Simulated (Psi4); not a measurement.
**GeH2SO (SMILES [OH][Ge][SH]) at HF/def2-SVPD**

What is the vertical ionisation energy of GeH2SO at HF/def2-SVPD? 

The calculation is run with Psi4 1.11.

2 further runs of the same task are left out: 2 set aside as unsound or not needed.

### 1 The structure to begin with

The species is GeH2SO (5 atoms), meant as a singlet with charge 0. SMILES: `[OH][Ge][SH]`. Geometry: relaxed at PBE0-D4/def2-TZVP. This is one conformer, not always the lowest.

Bond lengths: O1–Ge2 1.782 Å, Ge2–S3 2.260 Å, O1–H4 0.961 Å, S3–H5 1.343 Å. Angles: O1–Ge2–S3 97.9°, Ge2–O1–H4 117.4°, Ge2–S3–H5 93.6°.

### 2 Energy and forces at HF/def2-SVPD

The input, calc.py:

```python
import psi4

psi4.set_memory('1600 MB')
psi4.set_num_threads(1)
psi4.core.set_output_file('output.dat', False)

mol = psi4.geometry("""
O
Ge 1 1.782383
S 2 2.26009 1 97.87958
H 1 0.961482 2 117.3808 3 0.02436
H 3 1.342896 2 93.56242 1 -179.97957
symmetry c1
""")

psi4.set_options({
    'basis': 'def2-SVPD',
    'puream': True,
    'e_convergence': 1e-09,
    'd_convergence': 1e-08,
    'scf_type': 'pk',
})

E, wfn = psi4.gradient('hf', return_wfn=True)
psi4.oeprop(wfn, 'QUADRUPOLE', 'WIBERG_LOWDIN_INDICES', 'MULLIKEN_CHARGES')
print('gradient / Eh bohr^-1')
print(E.np.round(6))
print(f'energy = {wfn.energy():.10f} Eh')
```

Run with:

```bash
$ python calc.py
```

output.dat:

```text
[...]
  Running in c1 symmetry.
[...]
  Nuclear repulsion =  246.184732311495708
[...]
  Multiplicity = 1
[...]
  Nalpha       = 29
  Nbeta        = 29
[...]
    Number of basis functions: 104
[...]
   @RHF iter   1: -2547.43688272199870   -3.63315e+00   2.02959e-02 DIIS/ADIIS
[...]
   @RHF iter  13: -2548.53908459714694   -8.18545e-12   4.15943e-09 DIIS
[...]
    Orbital Energies [Eh]
    ---------------------
    Doubly Occupied:
       1A   -405.239897     2A    -91.931527     3A    -52.164737
       4A    -46.265638     5A    -46.264611     6A    -46.263722
       7A    -20.571217     8A     -8.964616     9A     -7.222307
      10A     -6.652132    11A     -6.651204    12A     -6.649755
      13A     -5.199691    14A     -5.196838    15A     -5.193301
      16A     -1.675786    17A     -1.672730    18A     -1.671204
      19A     -1.668535    20A     -1.664183    21A     -1.311078
      22A     -0.967010    23A     -0.727308    24A     -0.618727
      25A     -0.529555    26A     -0.522491    27A     -0.493116
      28A     -0.390506    29A     -0.357905
[...]
  @RHF Final Energy: -2548.53908459714694
   => Energetics <=
    Nuclear Repulsion Energy =            246.1847323114957078
    One-Electron Energy =               -4040.0449764026816410
    Two-Electron Energy =                1245.3211594940387386
    Total Energy =                      -2548.5390845971469389
[...]
  -Total Gradient:
     Atom            X                  Y                   Z
    ------   -----------------  -----------------  -----------------
       1        0.000010178774     0.019953546872     0.001640313104
       2       -0.000001262160    -0.006428849358     0.005033416043
       3        0.000005164521     0.001826507378    -0.005090147056
       4       -0.000010319389    -0.017812149399    -0.004749115690
       5       -0.000003761745     0.002460944476     0.003165533600
[...]
 Multipole Moments:
 ------------------------------------------------------------------------------------
     Multipole            Electronic (a.u.)      Nuclear  (a.u.)        Total (a.u.)
 ------------------------------------------------------------------------------------
 L = 1.  Multiply by 2.5417464519 to convert [e a0] to [Debye]
 Dipole X            :          0.0005192           -0.0008394           -0.0003202
 Dipole Y            :          7.2958409           -7.3593353           -0.0634945
 Dipole Z            :          2.1066277           -1.6962512            0.4103765
 Magnitude           :                                                    0.4152596
 L = 2.  Multiply by 1.3450342976 to convert [e a0^2] to [Debye ang]
 Quadrupole XX       :        -27.6325358            0.0000013          -27.6325345
 Quadrupole XY       :         -0.0023318            0.0028520            0.0005203
[...]
  Mulliken Charges: (a.u.)
   Center  Symbol    Alpha    Beta     Spin     Total
       1     O     4.46751  4.46751  0.00000 -0.93503
       2    GE    15.43160 15.43160  0.00000  1.13680
       3     S     8.33674  8.33674  0.00000 -0.67348
       4     H     0.38785  0.38785  0.00000  0.22431
       5     H     0.37630  0.37630  0.00000  0.24739
   Total alpha = 29.00000, Total beta = 29.00000, Total charge = -0.00000
  Wiberg Bond Indices using Orthogonal Lowdin Orbitals:
[...]
```

The script printed:

```text
gradient / Eh bohr^-1
[[ 1.0000e-05  1.9954e-02  1.6400e-03]
 [-1.0000e-06 -6.4290e-03  5.0330e-03]
 [ 5.0000e-06  1.8270e-03 -5.0900e-03]
 [-1.0000e-05 -1.7812e-02 -4.7490e-03]
 [-4.0000e-06  2.4610e-03  3.1660e-03]]
energy = -2548.5390845971 Eh
```

It took 5.4 s on 1 thread of AMD EPYC 9R45 (Zen 5), shared host; peak memory 0.42 GiB.

### 3 The doublet cation

The input, geh2os.inp:

```
memory 1.6 GB

molecule molecule1 {
  1 2
  O     -2.54357136    -1.89218277     0.75551250
  Ge    -1.69584022     1.18844876    -0.31029303
  S      2.53846910     0.63589284    -0.38985050
  H     -1.19525177    -3.07118290     1.06089225
  H      2.99086954     2.99975125    -1.19449588
  units au
  symmetry c1
  no_reorient
  no_com
}

set {
  basis def2-SVPD
  reference uhf
  puream true
  e_convergence 1e-09
  d_convergence 1e-08
  scf_type pk
  maxiter 200
}

e_tot, wfn = gradient('hf', return_wfn=True)
oeprop(wfn, 'QUADRUPOLE', 'LOWDIN_CHARGES', 'DIPOLE', title='HF')
```

Run with:

```bash
$ psi4 -n 1 geh2os.inp geh2os.out
```

geh2os.out, shortened:

```text
[...]
  Running in c1 symmetry.
[...]
  Nuclear repulsion =  246.184723842253021
[...]
  Multiplicity = 2
[...]
  Nalpha       = 29
  Nbeta        = 28
[...]
    Number of basis functions: 104
[...]
   @UHF iter   1: -2547.08385433414287   -3.28013e+00   2.02447e-02 ADIIS/DIIS
[...]
   @UHF iter  23: -2548.21607433117606   -2.18279e-11   5.60910e-09 DIIS
[...]
   @S^2 Observed:                8.028313822E-01
[...]
  @UHF Final Energy: -2548.21607433117606
   => Energetics <=
    Nuclear Repulsion Energy =            246.1847238422530211
    One-Electron Energy =               -4024.8351515663789542
    Two-Electron Energy =                1230.4343533929500154
    Total Energy =                      -2548.2160743311760598
  UHF NO Occupations:
  HONO-2 :   27  A 1.9985900
  HONO-1 :   28  A 1.9754632
[...]
  -Total Gradient:
     Atom            X                  Y                   Z
    ------   -----------------  -----------------  -----------------
       1       -0.008327396125    -0.036053079003     0.012370479634
       2       -0.000060172782     0.057398173000    -0.018877891695
       3        0.004806524803    -0.018716456899     0.005858712176
       4        0.011868271511    -0.004405106729     0.000720868876
       5       -0.008287227474     0.001776469758    -0.000072168971
[...]
 Multipole Moments:
 ------------------------------------------------------------------------------------
     Multipole            Electronic (a.u.)      Nuclear  (a.u.)        Total (a.u.)
 ------------------------------------------------------------------------------------
 L = 1.  Multiply by 2.5417464519 to convert [e a0] to [Debye]
 Dipole X            :         32.0624588          -32.2043345           -0.1418757
 Dipole Y            :        -31.5158882           32.9957519            1.4798638
 Dipole Z            :          9.7548798          -10.2564886           -0.5016088
 Magnitude           :                                                    1.5689923
 L = 2.  Multiply by 1.3450342976 to convert [e a0^2] to [Debye ang]
 Quadrupole XX       :       -276.5956780          257.2611451          -19.3345329
 Quadrupole XY       :        -14.5900088           12.4796112           -2.1103976
[...]
```

It took 6.6 s on 1 thread of AMD EPYC 9R45 (Zen 5), shared host; peak memory 0.42 GiB.

### 4 Results

At HF/def2-SVPD:

```
                                          quantity           value
                      singlet GeH2SO: total energy  -2548.53908 Eh
                     singlet GeH2SO: dipole moment          1.06 D
                       singlet GeH2SO: HOMO energy        -9.74 eV
                       singlet GeH2SO: LUMO energy         0.89 eV
                     singlet GeH2SO: HOMO–LUMO gap        10.63 eV
          singlet GeH2SO: largest force on an atom      1.030 eV/Å
                      doublet cation: total energy  -2548.21607 Eh
doublet cation: HOMO energy (highest over α and β)       -16.88 eV
 doublet cation: LUMO energy (lowest over α and β)        -7.90 eV
                              doublet cation: ⟨S²⟩           0.803
          doublet cation: largest force on an atom      3.107 eV/Å
vertical ionisation energy (to the doublet cation)        8.790 eV
```

What this shows: The vertical ionisation energy comes to 8.79 eV (203 kcal/mol). The largest force (singlet GeH2SO) is 1.03 eV/Å: the shape isn't a stationary point for this species at this level. The negative HOMO energy of the first species, 9.74 eV, lies 0.95 eV above that difference. Mulliken charges (singlet GeH2SO) run from -0.94 on O1 to +1.14 on Ge2; in a basis this large or diffuse they mean little.
